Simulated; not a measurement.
# CH6GeO2: molecular dynamics, part 2 of 2

The plan is to follow the molecule's vibrations and see whether its bonds hold. The start is relaxed first. Runs: 40 steps of 2.5 fs under a Langevin thermostat at 700 K; 250 steps of 0.25 fs at constant energy, with velocities drawn for 3000 K. SMILES of the start: [CH3][GeH]([OH])[OH].

RKS PBE-D4/def2-SVP. Earlier steps stand in the parts before.

### 9 The trajectory

One step in 13; energies are changes from step 0:

```csv
time (fs),T (K),potential energy change (meV/atom),total energy change (meV/atom)
0.0,3000,0.0,0.00
3.2,2677,33.4,-0.05
6.5,1491,156.5,0.55
9.8,2180,84.8,0.01
13.0,2003,103.1,-0.02
16.2,1140,192.8,0.53
19.5,1899,114.0,0.09
22.8,1683,136.2,-0.03
26.0,847,223.2,0.52
29.2,1384,167.3,0.27
32.5,1345,171.3,0.11
35.8,979,209.5,0.51
39.0,1525,152.9,0.38
42.2,1504,155.1,0.42
45.5,1407,165.2,0.51
48.8,1845,119.8,0.42
52.0,1669,138.3,0.70
55.2,1555,149.9,0.51
58.5,1780,126.6,0.46
61.8,1588,146.9,0.87
62.5,1912,112.8,0.26
```

time (fs), T (K) and a bar:
```
      0.0       3000 ##############################
      2.8       2538 ########################
      5.5       1742 ############
      8.2       1766 #############
     10.8       1684 ############
     13.5       1954 ###############
     16.2       1140 ####
     19.0       1804 #############
     21.8       1140 ####
     24.5       1298 ######
     27.2        844 
     30.0       1425 ########
     32.5       1345 #######
     35.2       1108 ####
     38.0       1112 ####
     40.8       1587 ##########
     43.5       2041 #################
     46.2       1270 ######
     49.0       1962 ################
     51.8       1614 ###########
     54.2       1942 ###############
     57.0       1360 #######
     59.8       2228 ###################
     62.5       1912 ###############
```

### 10 Snapshots as a file

Extended XYZ, with forces in eV/Å:

```xyz
10
time_fs=7.8 T=1606 dE=1.4466
Ge   -0.210    0.004   -0.128   -0.469   -1.306    2.544
O    -0.197    0.090    1.751   -1.158   -3.436    2.000
H    -0.369   -0.883    2.392    0.619    4.039   -3.250
O     1.518   -0.012   -0.343    1.463   -0.529   -0.969
H     1.746   -0.962   -0.265    0.433    0.285    0.030
C    -0.941    1.685   -0.723   -1.690   -0.734   -0.861
H    -2.022    1.416   -0.517    0.391    1.000    0.170
H    -0.560    2.550   -0.185    0.042    0.194    0.878
H    -0.943    2.010   -1.787    0.371   -0.665   -0.055
H    -0.754   -1.535   -0.326   -0.001    1.152   -0.487
10
time_fs=15.5 T=1235 dE=1.8300
Ge   -0.228    0.004   -0.172    0.822    1.100    3.503
O    -0.064    0.107    1.751   -3.299   -3.971    1.032
H    -0.586   -0.861    2.244    2.072    4.197   -2.214
O     1.544   -0.050   -0.160    0.944   -0.471   -1.649
H     1.712   -1.012   -0.267    0.427    0.399    0.125
C    -1.011    1.697   -0.722   -0.913   -0.176    0.871
H    -1.980    1.649   -0.149    0.015   -0.080   -0.632
H    -0.521    2.502   -0.110    0.336   -0.237   -0.917
H    -1.212    1.851   -1.815    0.352    0.210    0.643
H    -0.720   -1.387   -0.360   -0.757   -0.970   -0.761
10
time_fs=23.5 T=1679 dE=1.3677
Ge   -0.240    0.009   -0.189    1.156   -1.223    2.538
O     0.017    0.114    1.710   -3.379   -1.656   -0.696
H    -0.704   -0.559    1.991    1.222    1.313    0.161
O     1.601   -0.095   -0.032   -0.045   -0.110   -2.068
H     1.937   -0.998   -0.236   -0.250    0.432   -0.080
C    -1.121    1.691   -0.677    2.294    0.375   -0.097
H    -1.977    1.891   -0.041   -0.577   -0.083    0.347
H    -0.283    2.415   -0.385   -0.905   -0.345   -0.375
H    -1.332    1.782   -1.752   -0.167    0.072   -0.172
H    -0.958   -1.428   -0.729    0.650    1.225    0.442
10
time_fs=31.2 T=850 dE=2.2306
Ge   -0.242    0.006   -0.184    2.843    1.332    2.452
O     0.012    0.106    1.635    6.732    3.420   -4.970
H    -0.676   -0.209    1.999   -8.931   -3.819    5.373
O     1.652   -0.131    0.021   -0.734    0.253   -1.813
H     2.112   -0.939   -0.292   -0.481    0.232   -0.326
C    -1.167    1.692   -0.636    0.561   -0.316   -0.995
H    -2.000    2.018    0.026    0.592   -0.033    0.173
H    -0.315    2.357   -0.757    0.321    1.132    0.787
H    -1.520    1.733   -1.680   -0.459   -0.574   -0.221
H    -0.952   -1.032   -0.958   -0.443   -1.627   -0.460
10
time_fs=39.0 T=1525 dE=1.5291
Ge   -0.227    0.009   -0.164    1.362   -0.015   -1.263
O    -0.047    0.081    1.562   -3.609   -0.101    4.855
H    -0.877    0.193    2.266    2.639   -0.319   -2.801
O     1.672   -0.151    0.012   -1.266    0.131   -1.372
H     2.083   -0.853   -0.534   -0.264    0.148   -0.163
C    -1.165    1.699   -0.652   -0.427    0.474    0.192
H    -1.795    2.100    0.213    0.337   -0.838   -0.578
H    -0.485    2.575   -0.804   -0.048   -0.467   -0.503
H    -1.839    1.461   -1.535    0.583    0.535    0.538
H    -0.945   -1.112   -1.188    0.693    0.451    1.095
10
time_fs=47.0 T=1278 dE=1.7860
Ge   -0.197    0.015   -0.151    2.098    2.012   -0.647
O    -0.164    0.023    1.582   -3.679    3.307    4.654
H    -0.862    0.872    2.135    2.880   -3.757   -2.635
O     1.648   -0.168   -0.052   -0.897    0.131   -1.029
H     1.912   -0.663   -0.851    0.289   -0.018   -0.039
C    -1.155    1.712   -0.669    0.229   -0.449   -0.092
H    -1.550    1.898    0.340   -0.277    0.569    0.218
H    -0.665    2.655   -1.066   -0.185   -0.978    0.201
H    -2.026    1.372   -1.275    0.205    0.358   -0.155
H    -0.671   -1.138   -0.954   -0.662   -1.175   -0.476
10
time_fs=54.8 T=1739 dE=1.3083
Ge   -0.155    0.029   -0.143   -0.861   -2.055    0.206
O    -0.325   -0.016    1.684   -1.471    4.732   -1.069
H    -0.591    1.088    1.667    0.994   -4.162    1.062
O     1.598   -0.182   -0.160    0.911    0.537   -0.538
H     1.844   -0.403   -1.074    0.387   -0.093   -0.150
C    -1.151    1.690   -0.663    0.054   -1.098    0.112
H    -1.403    1.949    0.375   -0.084    1.048    0.090
H    -0.751    2.467   -1.319    0.685    0.377    0.253
H    -2.114    1.444   -1.115   -0.495   -0.557   -0.216
H    -0.611   -1.454   -0.734   -0.120    1.270    0.250
10
time_fs=62.5 T=1912 dE=1.1279
Ge   -0.118    0.032   -0.132   -2.927   -0.310    2.712
O    -0.498   -0.009    1.745   -0.156   -7.176   -3.200
H    -0.387    0.844    1.857    0.821    7.652    1.825
O     1.583   -0.183   -0.298    2.102    0.411   -0.167
H     1.925   -0.140   -1.206    0.071    0.020   -0.120
C    -1.158    1.636   -0.646    0.314    1.350    0.825
H    -1.248    2.402    0.223   -0.002   -1.320   -0.674
H    -0.620    2.271   -1.375   -0.194   -0.218   -0.596
H    -2.191    1.351   -0.973    0.509    0.109   -0.008
H    -0.687   -1.321   -0.483   -0.538   -0.518   -0.597
```

On run 2: The temperature starts at 3000 K and averages 1594 K in the second half, where it ranges from 815 to 2255 K; a mean near half the start is what vibrations about a minimum give, since they share energy equally between motion and strain. The total energy strays from its start by at most 0.91 meV/atom, 0.5 % of the mean kinetic energy, so a step of 0.25 fs is short enough over this time. The bonding pattern survives the run.

### 11 Results

This closing draws on all 2 parts.

```
                                 quantity                                     value
                  relaxation of the start                  10 moves, 0.203 eV lower
                            run 1: length                        40 steps of 2.5 fs
  run 1: temperature, first and last step                           630 and 33119 K
          run 1: temperature, second half         mean 18959 K, from 506 to 64432 K
     run 1: potential energy, second half  +421 meV/atom from this run's first step
            run 1: bonds formed or broken                                         1
                            run 2: length                      250 steps of 0.25 fs
  run 2: temperature, first and last step                           3000 and 1912 K
          run 2: temperature, second half           mean 1594 K, from 815 to 2255 K
     run 2: potential energy, second half  +146 meV/atom from this run's first step
run 2: largest change of the total energy                             0.91 meV/atom
            run 2: bonds formed or broken                                         0
```

**Reading.** Mean temperatures of the second halves: none that means anything (unstable run), 1594 K. Bonds changed in run 1 (an artefact of the unstable or too long step). A run of 62 fs with 10 atoms shows the motion but fixes no equilibrium value. The nuclei move classically, without zero-point motion, which matters most for hydrogen.

Wall time of the runs with 10 atoms in the input: PBE-D4/def2-SVP relaxation, 12 s; PBE-D4/def2-SVP dynamics (2 runs), 43 s to 3.5 min each. They ran on 4 threads of Arm Neoverse V2. Launch command: `dft run input.yaml --threads 4 --pin off --max-ram 5120MiB --backend cpu --events-out ev --progress --plain --runs-dir out`. This isn't a like-for-like benchmark. The hosts were shared, and the program was a development build.
